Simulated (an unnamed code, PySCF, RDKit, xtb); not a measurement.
# Which structure has the formula CH7BrSi2?, part 2 of 2

Given the formula CH7BrSi2 and nothing else, which arrangement of the atoms is the most stable in the gas at 298.15 K, and what are its properties?

xtb, the unnamed code and PySCF; isolated molecules.

## Step 12: The ranking

Energies in kcal/mol from c636; G adds the thermal terms to the CCSD(T)/def2-SVP + MP2/def2-TZVPP - MP2/def2-SVP energy. The columns left of the relaxed level are at the tight-binding geometries.

| label | SMILES | spin | GFN2-xTB | HF/STO-3G | r2SCAN-D4/def2-SVP | PBE0-D3(BJ)/pcseg-1 | HF/def2-SVP | MP2/def2-SVP | CCSD(T)/def2-SVP + MP2/def2-TZVPP - MP2/def2-SVP | G | share at equilibrium | T1 |
| --- | --- | --- | --- | --- | --- | --- | --- | --- | --- | --- | --- | --- |
| c636 | [SiH3]C[SiH2]Br | singlet | 0.0 | 0.0 | 0.0 | 0.0 | 0.0 | 0.0 | 0.0 | 0.0 | 51.0 % | 0.008 |
| c533a | [SiH3]C[SiH2]Br | singlet | 0.5 | -0.5 | 0.0 | -0.1 | -0.3 | 0.2 | 0.0 | 0.1 | 45.6 % | 0.008 |
| c366a | C[Si@H]([SiH3])Br | singlet | 7.7 | -4.5 | -0.5 | -3.7 | 1.4 | 1.6 | 0.8 | 1.6 | 3.3 % | 0.009 |
| c128b | C[SiH2][SiH2]Br | singlet | 6.1 | -3.3 | 2.2 | -1.3 | 3.1 | 4.0 | 3.0 | 4.3 | < 0.1 % | 0.008 |

Lowest found: c636, `[SiH3]C[SiH2]Br`, a singlet of point group C1. Bond lengths: C1–Si3 1.888 Å, C1–Si4 1.864 Å, Br2–Si4 2.244 Å, Si4–H5 1.488 Å, Si3–H6 1.489 Å, C1–H7 1.101 Å, Si4–H8 1.488 Å, C1–H9 1.099 Å, Si3–H10 1.493 Å, Si3–H11 1.493 Å. Some angles: Si3–C1–Si4 115.4°, C1–Si4–Br2 109.6°, C1–Si3–H6 110.5°, C1–Si3–H10 109.5°, C1–Si3–H11 109.8°, Si3–C1–H7 108.7°, Si3–C1–H9 109.1°, Si4–C1–H7 107.0°, Si4–C1–H9 109.4°, C1–Si4–H5 110.8°.

```xyz
11

C    -0.3198    0.2347    0.4248
Br    0.2694   -2.6956   -1.1202
Si    1.4929    0.7148    0.2046
Si   -0.6476   -1.5916    0.6053
H    -0.0216   -2.1199    1.8478
H     1.9616    0.3693   -1.1658
H    -0.7070    0.7226    1.3332
H    -2.1030   -1.9028    0.5941
H    -0.9016    0.6273   -0.4210
H     1.6492    2.1844    0.4176
H     2.3316   -0.0049    1.2084
```

## Step 13: Density, orbitals and dipole (PBE0/def2-TZVPD)

input.yaml

```yaml
crystal:
  periodic: [false, false, false]
  atoms:
    - {symbol: C, position_ang: [-0.319817, 0.234709, 0.424802]}
    - {symbol: Br, position_ang: [0.269378, -2.695575, -1.120234]}
    - {symbol: Si, position_ang: [1.492948, 0.714764, 0.204633]}
    - {symbol: Si, position_ang: [-0.647564, -1.591617, 0.605347]}
    - {symbol: H, position_ang: [-0.021615, -2.119921, 1.847761]}
    - {symbol: H, position_ang: [1.961574, 0.369302, -1.165755]}
    - {symbol: H, position_ang: [-0.706961, 0.722621, 1.333189]}
    - {symbol: H, position_ang: [-2.102955, -1.902822, 0.594076]}
    - {symbol: H, position_ang: [-0.901599, 0.627274, -0.421018]}
    - {symbol: H, position_ang: [1.649161, 2.184370, 0.417610]}
    - {symbol: H, position_ang: [2.331600, -0.004936, 1.208420]}
basis:
  gaussian: {orbitals: def2-TZVPD}
hamiltonian: {xc: {name: PBE0}}
output: {forces: true, orbitals: {seedname: orbitals}}
```

Launch:

```bash
dft run input.yaml --threads 2 --pin off --max-ram 4350MiB --events-out events.jsonl --progress --plain --runs-dir runs
```

Log, shortened:

```text
Warning: RAYON_NUM_THREADS=2 ignored (pool sized by the plan → 2); use --threads N
Functional definition: PBE0
  name "PBE0"
[...]
1595 factors; their error is unknown
[...]
mean field -86938.95338375 eV, -3194.9476075138 hartree, gradient 6.0e-5 eV, S^2 0.000000; 0 other end points of the search recorded, 0 dependent functions left out
[...]
reference -86938.95342874 eV, -3194.9476091669 hartree; 38, 38 occupied and 205, 205 virtual orbitals, 1595 factors
[...]
Atom 6 at    -0.706961     0.722621     1.333189 Å, force     0.062829    -0.064402    -0.102333 eV/Å
Atom 7 at    -2.102955    -1.902822     0.594076 Å, force     0.100514     0.001448    -0.000290 eV/Å
Atom 8 at    -0.901599     0.627274    -0.421018 Å, force     0.083576    -0.060566     0.101240 eV/Å
Atom 9 at     1.649161     2.184370     0.417610 Å, force     0.003368    -0.101008    -0.019895 eV/Å
Atom 10 at     2.331600    -0.004936     1.208420 Å, force    -0.047017     0.053461    -0.071820 eV/Å
Dipole moment:    -0.208495     0.292869     0.215533 e Å
```

Run time: 14 s. Hardware: 2 threads of Arm Neoverse V1, shared host; peak memory 0.83 GiB.

## Step 14: Frequencies after a tight-binding relaxation (GFN2-xTB)

start.xyz

```xyz
11
c636
C     -0.319817     0.234709     0.424802
Br     0.269378    -2.695575    -1.120234
Si     1.492948     0.714764     0.204633
Si    -0.647564    -1.591617     0.605347
H     -0.021615    -2.119921     1.847761
H      1.961574     0.369302    -1.165755
H     -0.706961     0.722621     1.333189
H     -2.102955    -1.902822     0.594076
H     -0.901599     0.627274    -0.421018
H      1.649161     2.184370     0.417610
H      2.331600    -0.004936     1.208420
```

Launch:

```bash
xtb start.xyz --gfn 2 --ohess tight
```

Log, shortened:

```text
[...]
         ::                     SUMMARY                     ::
         :::::::::::::::::::::::::::::::::::::::::::::::::::::
         :: total energy             -13.295805729717 Eh    ::
         :: gradient norm              0.000134469704 Eh/a0 ::
         :: HOMO-LUMO gap              5.505576395917 eV    ::
         ::.................................................::
         :: SCC energy               -13.407960571083 Eh    ::
         :: -> isotropic ES            0.032217783962 Eh    ::
         :: -> anisotropic ES         -0.001109300323 Eh    ::
         :: -> anisotropic XC         -0.011664056807 Eh    ::
         :: -> dispersion             -0.008558688345 Eh    ::
         :: repulsion energy           0.112154841365 Eh    ::
         :: add. restraining           0.000000000000 Eh    ::
         :: total charge               0.000000000000 e     ::
         :::::::::::::::::::::::::::::::::::::::::::::::::::::
[...]
          | TOTAL ENERGY              -13.295805729754 Eh   |
          | TOTAL ENTHALPY            -13.218849408178 Eh   |
          | TOTAL FREE ENERGY         -13.260514436164 Eh   |
          | GRADIENT NORM               0.000133722469 Eh/α |
[...]
```

## Step 15: Electronic excitations (TD-PBE0/def2-SVPD)

An in-house driver calls PySCF's response routines at TD-PBE0/def2-SVPD; it has no typed input.

Log:

```text
coarse grid: 42640 points
cycle   1  E = -3194.3678358757  dE = -1.093e+00  |g| = 3.258e-01  |ddm| = 3.630e+00
cycle   2  E = -3194.3625628944  dE =  5.273e-03  |g| = 3.392e-01  |ddm| = 8.770e-01
cycle   3  E = -3194.3946837269  dE = -3.212e-02  |g| = 4.574e-02  |ddm| = 4.608e-01
cycle   4  E = -3194.3952058526  dE = -5.221e-04  |g| = 9.681e-03  |ddm| = 8.056e-02
cycle   5  E = -3194.3952322123  dE = -2.636e-05  |g| = 5.660e-03  |ddm| = 2.375e-02
cycle   6  E = -3194.3952403827  dE = -8.170e-06  |g| = 4.068e-04  |ddm| = 8.759e-03
final grid: 85744 points
cycle   7  E = -3194.3951947176  dE = -7.466e-08  |g| = 3.389e-04  |ddm| = 4.615e-03
cycle   8  E = -3194.3951947189  dE = -1.319e-09  |g| = 3.327e-04  |ddm| = 9.756e-04
cycle   9  E = -3194.3951947469  dE = -2.798e-08  |g| = 4.613e-05  |ddm| = 4.786e-04
cycle  10  E = -3194.3951947476  dE = -7.049e-10  |g| = 5.603e-06  |ddm| = 7.098e-05
converged SCF energy = -3194.3951947476

Static polarisability (au): isotropic 88.361, principal 75.731 89.447 99.905

Singlet excitations
state   eV       nm        f      main configurations
  1   6.6414    186.7   0.01459   H->L 0.75, H-1->L 0.21
  2   6.6752    185.7   0.01440   H-1->L 0.75, H->L 0.22
  3   7.3628    168.4   0.00451   H->L+1 0.55, H-1->L+1 0.39
  4   7.4147    167.2   0.04132   H-1->L+1 0.53, H->L+1 0.40
  5   7.7782    159.4   0.03272   H-2->L 0.63, H->L+2 0.25
  6   7.8195    158.6   0.00378   H->L+2 0.42, H-1->L+2 0.29, H-2->L 0.11
  7   7.8298    158.3   0.01235   H-1->L+2 0.54, H->L+2 0.22, H-2->L 0.15
  8   8.0150    154.7   0.00059   H->L+3 0.32, H-1->L+3 0.32, H-1->L+4 0.11

Triplet excitations (Tamm-Dancoff, eV): 6.2348 6.2787 7.1336
```

The roots found:

| excited state | energy (eV) | strength |
| --- | --- | --- |
| 1 | 6.641 | 0.0146 |
| 2 | 6.675 | 0.0144 |
| 3 | 7.363 | 0.0045 |
| 4 | 7.415 | 0.0413 |
| 5 | 7.778 | 0.0327 |
| 6 | 7.819 | 0.0038 |
| 7 | 7.830 | 0.0123 |
| 8 | 8.015 | 0.0006 |

## Step 16: NMR shieldings (GIAO PBE0/pcSseg-1)

An in-house driver calls PySCF's response routines at GIAO PBE0/pcSseg-1; it has no typed input.

Log:

```text
coarse grid: 42640 points
cycle   1  E = -3194.5745392291  dE = -1.217e+00  |g| = 7.399e-01  |ddm| = 2.976e+00
cycle   2  E = -3194.5732573482  dE =  1.282e-03  |g| = 4.557e-01  |ddm| = 5.959e-01
cycle   3  E = -3194.6032156665  dE = -2.996e-02  |g| = 1.565e-01  |ddm| = 4.336e-01
cycle   4  E = -3194.6094766882  dE = -6.261e-03  |g| = 2.737e-02  |ddm| = 1.490e-01
cycle   5  E = -3194.6096166758  dE = -1.400e-04  |g| = 5.517e-03  |ddm| = 2.812e-02
cycle   6  E = -3194.6096257823  dE = -9.106e-06  |g| = 1.263e-03  |ddm| = 7.413e-03
final grid: 85744 points
cycle   7  E = -3194.6096116863  dE =  7.414e-08  |g| = 1.459e-03  |ddm| = 3.011e-03
cycle   8  E = -3194.6096115236  dE =  1.627e-07  |g| = 1.705e-03  |ddm| = 3.306e-03
cycle   9  E = -3194.6096121310  dE = -6.074e-07  |g| = 3.000e-05  |ddm| = 1.799e-03
cycle  10  E = -3194.6096121313  dE = -2.392e-10  |g| = 7.636e-06  |ddm| = 3.983e-05
converged SCF energy = -3194.6096121313

GIAO shielding tensors (ppm)
atom      isotropic    diamagn.    paramagn.     s11        s22        s33       span
  0 C      192.081     259.031     -66.950    179.440    189.798    207.007     27.567
  1 Br    2746.315    3125.336    -379.020   2623.875   2748.879   2866.192    242.317
  2 Si     421.111     879.235    -458.124    398.210    405.494    459.630     61.421
  3 Si     354.408     877.361    -522.953    297.836    363.392    401.994    104.158
  4 H       26.081      27.451      -1.370     21.835     24.506     31.902     10.067
  5 H       27.097      28.657      -1.560     22.896     27.170     31.226      8.330
  6 H       31.496      31.315       0.180     25.829     28.237     40.421     14.592
  7 H       25.835      27.019      -1.184     20.954     24.401     32.149     11.195
  8 H       31.028      32.375      -1.347     26.739     28.363     37.982     11.243
  9 H       27.231      28.238      -1.007     23.607     24.860     33.225      9.618
 10 H       27.371      28.481      -1.109     23.937     25.982     32.195      8.258
```

Isotropic shieldings, averaged over atoms that the bond graph makes equivalent (absolute, not shifts; non-relativistic, which misses 10 ppm and more beside bromine and heavier atoms):

| atoms | shielding (ppm) |
| --- | --- |
| C1 | 192.1 |
| Br2 | 2746.3 |
| Si3 | 421.1 |
| Si4 | 354.4 |
| H5, H8 | 25.96 |
| H6, H10, H11 | 27.23 |
| H7, H9 | 31.26 |

## Step 17: The cation at the same geometry (PBE0/def2-TZVPD)

input.yaml, as its differences from that of step 13:

```diff
@@ -15,4 +15,9 @@
 basis:
-  gaussian: {orbitals: def2-TZVPD}
-hamiltonian: {xc: {name: PBE0}}
-output: {forces: true, orbitals: {seedname: orbitals}}
+  gaussian:
+    orbitals: def2-TZVPD
+total_charge: 1
+magnetization:
+  spin_polarized: true
+  initial_magnetization: 1
+hamiltonian:
+  xc: pbe0
```

Launch:

```bash
dft run input.yaml --threads 2 --pin off --max-ram 4350MiB --events-out events.jsonl --progress --plain --runs-dir runs
```

Log, shortened:

```text
Warning: RAYON_NUM_THREADS=2 ignored (pool sized by the plan → 2); use --threads N
[... 2 set-up lines as earlier in the session ...]
[...]
1595 factors; their error is unknown
[...]
mean field -86928.66832053 eV, -3194.5696384119 hartree, gradient 5.8e-6 eV, S^2 0.756230; 7 other end points of the search recorded, 0 dependent functions left out
reference -86928.66835965 eV, -3194.5696398496 hartree; 38, 37 occupied and 205, 206 virtual orbitals, 1595 factors
Total energy: -86928.66835965 eV, -3194.5696398496 hartree
```

It took 91 s on 2 threads of Arm Neoverse V1, shared host; peak memory 1.5 GiB.

Difference from the parent: 10.29 eV.

## Step 18: The anion at the same geometry (PBE0/def2-TZVPD)

input.yaml, as its differences from that of step 17:

```diff
@@ -1 +1,4 @@
+basis:
+  gaussian:
+    orbitals: def2-TZVPD
 crystal:
@@ -14,6 +17,3 @@
     - {symbol: H, position_ang: [2.331600, -0.004936, 1.208420]}
-basis:
-  gaussian:
-    orbitals: def2-TZVPD
-total_charge: 1
+total_charge: -1
 magnetization:
@@ -23 +23,3 @@
   xc: pbe0
+scf:
+  lower_state_search: "off"
```

Launch:

```bash
dft run input.yaml --threads 2 --pin off --max-ram 4350MiB --events-out events.jsonl --progress --plain --runs-dir runs
```

Log, shortened:

```text
Warning: RAYON_NUM_THREADS=2 ignored (pool sized by the plan → 2); use --threads N
[... 2 set-up lines as earlier in the session ...]
[...]
1595 factors; their error is unknown
[...]
mean field -86938.13967414 eV, -3194.9177042369 hartree, gradient 9.8e-6 eV, S^2 0.751076; 0 other end points of the search recorded, 0 dependent functions left out
reference -86938.13972627 eV, -3194.9177061529 hartree; 39, 38 occupied and 204, 205 virtual orbitals, 1595 factors
Total energy: -86938.13972627 eV, -3194.9177061529 hartree
Checks for a lower state left out: stability, starts, cluster_reference, orbital_swaps, neighbouring_geometries, increment
```

Run time: 23 s. Hardware: 2 threads of Arm Neoverse V1, shared host; peak memory 0.92 GiB.

Parent less the species with the added electron: -0.81 eV. The extra electron isn't bound at this geometry, so the number measures the basis, not the molecule.

## Step 19: The triplet at the same geometry (PBE0/def2-TZVPD)

input.yaml, as its differences from that of step 18:

```diff
@@ -1,4 +1 @@
-basis:
-  gaussian:
-    orbitals: def2-TZVPD
 crystal:
@@ -17,9 +14,5 @@
     - {symbol: H, position_ang: [2.331600, -0.004936, 1.208420]}
-total_charge: -1
-magnetization:
-  spin_polarized: true
-  initial_magnetization: 1
-hamiltonian:
-  xc: pbe0
-scf:
-  lower_state_search: "off"
+basis:
+  gaussian: {orbitals: def2-TZVPD}
+magnetization: {spin_polarized: true, initial_magnetization: 2}
+hamiltonian: {xc: {name: PBE0}}
```

Launch:

```bash
dft run input.yaml --threads 2 --pin off --max-ram 4350MiB --events-out events.jsonl --progress --plain --runs-dir runs
```

Log, shortened:

```text
Warning: RAYON_NUM_THREADS=2 ignored (pool sized by the plan → 2); use --threads N
[... 2 set-up lines as earlier in the session ...]
[...]
1595 factors; their error is unknown
[...]
mean field -86932.58150541 eV, -3194.7134453039 hartree, gradient 4.6e-6 eV, S^2 2.005430; 7 other end points of the search recorded, 0 dependent functions left out
reference -86932.58156406 eV, -3194.7134474589 hartree; 39, 37 occupied and 204, 206 virtual orbitals, 1595 factors
Total energy: -86932.58156406 eV, -3194.7134474589 hartree
```

It took 1.7 min on 2 threads of Arm Neoverse V1, shared host; peak memory 1.5 GiB.

It lies 6.37 eV above the singlet.

## Step 20: Results

The summary covers parts 1 to 2.

| quantity | value |
| --- | --- |
| lowest structure found | [SiH3]C[SiH2]Br, singlet, C1 |
| next finalist | [SiH3]C[SiH2]Br, singlet, 0.1 kcal/mol higher in G |
| share at equilibrium, among the finalists | 51.0 % |
| funnel | 24 starts, 22 minima at GFN2-xTB, 8 screening runs, 5 relaxed, 4 ranked |
| harmonic wavenumbers, lowest and highest (PBE0-D3(BJ)/pcseg-1) | 44 and 3138 cm⁻¹ |
| rotational constants, same geometry | 0.1447, 0.04182, 0.03425 cm⁻¹ |
| dipole moment (PBE0/def2-TZVPD) | 2.01 D |
| HOMO energy (PBE0/def2-TZVPD) | -8.32 eV |
| LUMO energy (PBE0/def2-TZVPD) | -0.32 eV |
| HOMO–LUMO gap (PBE0/def2-TZVPD) | 8.00 eV |
| lowest excitation (TD-PBE0/def2-SVPD) | 6.64 eV (f = 0.015) |
| strongest of the states computed, same level | 7.41 eV (f = 0.041) |
| lowest triplet excitation, same level, Tamm-Dancoff | 6.23 eV |
| vertical ionisation energy | 10.29 eV |
| vertical electron affinity | -0.81 eV (unbound: the value depends on the basis) |
| vertical triplet less singlet | +6.37 eV |

**Reading.** The lowest structure found is `[SiH3]C[SiH2]Br`. The next finalist is drawn with the same bonds. At 0.1 kcal/mol the two aren't resolved. GFN2-xTB, HF/def2-SVP and MP2/def2-SVP already put its bonding pattern lowest among the structures in one piece; HF/STO-3G, r2SCAN-D4/def2-SVP and PBE0-D3(BJ)/pcseg-1 favour the singlet C[Si@H]([SiH3])Br. 2 minima inside the window were never screened. The search is not exhaustive (a finite list of starts, one conformer a finalist), so a lower isomer can't be ruled out. Patterns outside the rules of the enumeration were met only by chance. The lowest isomer need not be the one that is made and kept in a bottle, which depends on barriers.
